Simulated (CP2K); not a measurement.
# C3H5I (2-iodopropene): GFN1-xTB

What is the vertical ionisation energy of C3H5I (2-iodopropene) at GFN1-xTB? 

The results are computed with CP2K 2026.2.

3 further runs of the same task are left out: 1 that didn't finish, 2 set aside as unsound or not needed.

## 1. The molecule

C3H5I has 9 atoms, charge 0, and is taken as a singlet. SMILES: `C=C(C)I`. The shape is that of a GFN2-xTB optimisation.

Bond lengths: C1–C2 1.317 Å, C2–C3 1.487 Å, C2–I4 2.133 Å, C1–H5 1.076 Å, C1–H6 1.078 Å, C3–H7 1.090 Å, C3–H8 1.090 Å, C3–H9 1.089 Å. Some angles: C1–C2–C3 126.2°, C1–C2–I4 119.7°, C3–C2–I4 114.0°, C2–C1–H5 123.1°, C2–C1–H6 120.3°, C2–C3–H7 110.5°, C2–C3–H8 110.5°, C2–C3–H9 110.3°, H5–C1–H6 116.5°, H7–C3–H8 107.6°.

## 2. Energy and gradient at GFN1-xTB

The input, molecule.xyz:

```xyz
9

C     -0.140900     1.317690    -0.465690
C     -0.206840     0.005090    -0.379320
C      0.325360    -0.830660     0.728850
I     -1.146970    -1.112010    -1.934790
H     -0.544750     1.873490    -1.293300
H      0.332930     1.891710     0.314610
H     -0.474550    -1.411130     1.188170
H      1.069670    -1.533310     0.353430
H      0.786060    -0.200880     1.488020
```

The input, run.inp:

```
&GLOBAL
    PROJECT run
    RUN_TYPE ENERGY_FORCE
    PRINT_LEVEL MEDIUM
&END GLOBAL
&FORCE_EVAL
    METHOD QS
    &DFT
        &QS
            METHOD XTB
            EPS_DEFAULT 1.0E-10
            &XTB
                GFN_TYPE 1
                CHECK_ATOMIC_CHARGES F
            &END XTB
        &END QS
        # cluster boundary conditions
        &POISSON
            PERIODIC NONE
            POISSON_SOLVER ANALYTIC
        &END POISSON
        &SCF
            SCF_GUESS ATOMIC
            EPS_SCF 1.0E-07
            MAX_SCF 80
            ADDED_MOS 8
            &DIAGONALIZATION
                ALGORITHM STANDARD
            &END DIAGONALIZATION
            &MIXING
                METHOD BROYDEN_MIXING
                ALPHA 0.3
                NBUFFER 8
            &END MIXING
        &END SCF
        # extra output
        &PRINT
            &MOMENTS
                PERIODIC F
                REFERENCE COM
                MAX_MOMENT 1
            &END MOMENTS
            &MO ON
                ENERGIES T
                OCCUPATION_NUMBERS T
                NDIGITS 6
                &EACH
                    QS_SCF 0
                &END EACH
                ADD_LAST NUMERIC
            &END MO
            &HIRSHFELD OFF
            &END HIRSHFELD
        &END PRINT
    &END DFT
    &SUBSYS
        # vacuum box
        &CELL
            ABC 14.2 15.4 15.4
            PERIODIC NONE
        &END CELL
        &TOPOLOGY
            COORD_FILE_NAME molecule.xyz
            COORD_FILE_FORMAT XYZ
            &CENTER_COORDINATES
            &END CENTER_COORDINATES
        &END TOPOLOGY
    &END SUBSYS
    &PRINT
        &FORCES ON
        &END FORCES
    &END PRINT
&END FORCE_EVAL
```

Launch:

```sh
$ OMP_NUM_THREADS=1 cp2k.psmp run.inp > run.out
```

Standard output:

```text
CP2K| version string:                                       CP2K version 2026.2
[...]
 GLOBAL| Method name                                                        CP2K
[...]
 GLOBAL| Run type                                                   ENERGY_FORCE
[...]
                             - Atoms:                                          9
[...]
                             - Spherical basis functions:                     31
[...]
 Number of electrons:                                                         24
[...]
     1 NoMix/Diag. 0.30E+00    0.0     0.21113229       -12.9498599738 -1.29E+01
[...]
    35 Broy./Diag. 0.30E+00    0.0     0.00000003       -12.9546465833 -1.57E-08
  *** SCF run converged in    35 steps ***
[...]
 TB_DIPOLE| Moment [Debye]          0.25307381      -0.15462919       0.48869438
 TB_DIPOLE| Derivative [a.u.]       0.00000000       0.00000000       0.00000000
[...]
 ENERGY| Total FORCE_EVAL ( QS ) energy [hartree]            -12.954646585814951
 FORCES| Atomic forces [hartree/bohr]
 FORCES|   Atom     x               y               z               |f|
 FORCES|      1  2.84098145E-03  3.08800913E-03  4.90525998E-03   6.45511823E-03
 FORCES|      2 -8.09938610E-03 -1.03895634E-02 -1.33768961E-02   1.87745687E-02
 FORCES|      3  2.47716005E-03  1.11974155E-03  3.90546277E-03   4.75844329E-03
 FORCES|      4  1.04189450E-03  7.73873997E-04  1.84918821E-03   2.25918617E-03
 FORCES|      5 -8.52077855E-04  9.17351095E-04 -1.80342610E-03   2.19543057E-03
 FORCES|      6  1.64759074E-03  3.81315477E-03  2.45293137E-03   4.82406228E-03
 FORCES|      7 -6.28876278E-04  5.55977973E-05 -1.04613753E-04   6.39937908E-04
 FORCES|      8  1.01766995E-04  6.89350292E-05 -5.10515975E-04   5.25104866E-04
 FORCES|      9  1.47094651E-03  5.52899988E-04  2.68260960E-03   3.10898316E-03
 FORCES| Sum     6.17995238E-17 -2.05998413E-17 -2.89265140E-16
 FORCES| Total atomic force                                       2.96509453E-16
[...]
```

It took 0.65 s on 1 thread of Arm Neoverse N1, shared host; peak memory 0.15 GiB.

## 3. The doublet cation, same level

molecule.xyz is that of step 2.

The input, gas.inp:

```
&GLOBAL
 PROJECT_NAME gas
 RUN_TYPE ENERGY_FORCE
 PRINT_LEVEL MEDIUM
&END GLOBAL
&FORCE_EVAL
 METHOD Quickstep
 &DFT
  CHARGE 1
  MULTIPLICITY 2
  UNRESTRICTED_KOHN_SHAM T
  &QS
   METHOD XTB
   EPS_DEFAULT 1.0E-10
   &XTB
    GFN_TYPE 1
    CHECK_ATOMIC_CHARGES F
   &END XTB
  &END QS
  &POISSON
   PERIODIC NONE
   POISSON_SOLVER ANALYTIC
  &END POISSON
  &SCF
   SCF_GUESS ATOMIC
   EPS_SCF 1.0E-07
   MAX_SCF 50
   &OT
    MINIMIZER DIIS
    PRECONDITIONER FULL_SINGLE_INVERSE
   &END OT
   &OUTER_SCF
    EPS_SCF 1.0E-07
    MAX_SCF 8
   &END OUTER_SCF
  &END SCF
  &PRINT
   &MOMENTS
    PERIODIC F
    REFERENCE COM
    MAX_MOMENT 1
   &END MOMENTS
   &MO_CUBES
    NLUMO 5
    NHOMO -1
    WRITE_CUBE F
   &END MO_CUBES
   &HIRSHFELD OFF
   &END HIRSHFELD
  &END PRINT
 &END DFT
 &SUBSYS
  &CELL
   ABC 14.2 15.4 15.4
   PERIODIC NONE
  &END CELL
  &TOPOLOGY
   COORD_FILE_NAME molecule.xyz
   COORD_FILE_FORMAT XYZ
   &CENTER_COORDINATES
   &END CENTER_COORDINATES
  &END TOPOLOGY
 &END SUBSYS
 &PRINT
  &FORCES ON
  &END FORCES
 &END PRINT
&END FORCE_EVAL
```

Launch:

```sh
$ OMP_NUM_THREADS=1 cp2k.psmp -i gas.inp -o gas.out
```

Standard output:

```text
CP2K| version string:                                       CP2K version 2026.2
[...]
 GLOBAL| Method name                                                        CP2K
[...]
 GLOBAL| Run type                                                   ENERGY_FORCE
[...]
                             - Atoms:                                          9
[...]
                             - Spherical basis functions:                     31
[...]
 Number of electrons:                                                         12
[...]
     1 OT DIIS     0.80E-01    0.0     0.01650944       -12.3922764378 -1.24E+01
[...]
    23 OT DIIS     0.80E-01    0.0     0.00000009       -12.4145201891 -1.25E-11
  *** SCF run converged in    23 steps ***
[...]
 TB_DIPOLE| Moment [Debye]          2.62894301       3.33151341       4.30647536
 TB_DIPOLE| Derivative [a.u.]       0.00000000       0.00000000       0.00000000
[...]
 ENERGY| Total FORCE_EVAL ( QS ) energy [hartree]            -12.414520189102236
 FORCES| Atomic forces [hartree/bohr]
 FORCES|   Atom     x               y               z               |f|
 FORCES|      1  1.76797037E-03  4.01376868E-02 -2.91259490E-03   4.02820410E-02
 FORCES|      2 -6.09966827E-03 -6.44871688E-02 -1.28322212E-03   6.47877114E-02
 FORCES|      3 -2.26079216E-04  1.15540608E-02 -2.37941739E-03   1.17986889E-02
 FORCES|      4  3.17497355E-03  8.28082258E-03  4.58717529E-03   9.98472117E-03
 FORCES|      5 -1.37833491E-03  3.28017987E-03 -3.08912616E-03   4.71190912E-03
 FORCES|      6  2.25632871E-03  3.93608482E-03  3.47797818E-03   5.71665245E-03
 FORCES|      7 -1.54637544E-04 -1.75058257E-03 -3.03337166E-05   1.75766102E-03
 FORCES|      8 -2.70971522E-04 -1.63091289E-03  1.35173044E-05   1.65332548E-03
 FORCES|      9  9.30418820E-04  6.79829418E-04  1.61602352E-03   1.98478695E-03
 FORCES| Sum    -1.47451495E-17  2.57931697E-16 -4.66206934E-17
 FORCES| Total atomic force                                       2.62525558E-16
[...]
```

It took 1.1 s on 1 thread of Arm Neoverse N1, shared host; peak memory 0.15 GiB.

## 4. Outcome

Level: GFN1-xTB.

```
                                                quantity         value
                             singlet C3H5I: total energy  -12.95465 Eh
singlet C3H5I: dipole moment (from atomic charges alone)        0.57 D
                              singlet C3H5I: HOMO energy     -11.00 eV
                              singlet C3H5I: LUMO energy      -6.52 eV
                            singlet C3H5I: HOMO–LUMO gap       4.47 eV
                        singlet C3H5I: dispersion energy  -8.29 kJ/mol
                 singlet C3H5I: largest force on an atom    0.965 eV/Å
                            doublet cation: total energy  -12.41452 Eh
      doublet cation: HOMO energy (highest over α and β)     -18.24 eV
                       doublet cation: dispersion energy  -8.29 kJ/mol
                doublet cation: largest force on an atom    3.332 eV/Å
      vertical ionisation energy (to the doublet cation)     14.698 eV
```

Removing an electron at fixed nuclei costs 14.70 eV (1418 kJ/mol). The largest force (singlet C3H5I) is 0.97 eV/Å: the shape isn't a stationary point for this species at this level. xTB total energies overstate such differences by several eV unless an empirical shift is taken off; none is applied here. The dipole (singlet C3H5I) comes from point charges on the atoms alone, without atomic dipoles, so it is partial.
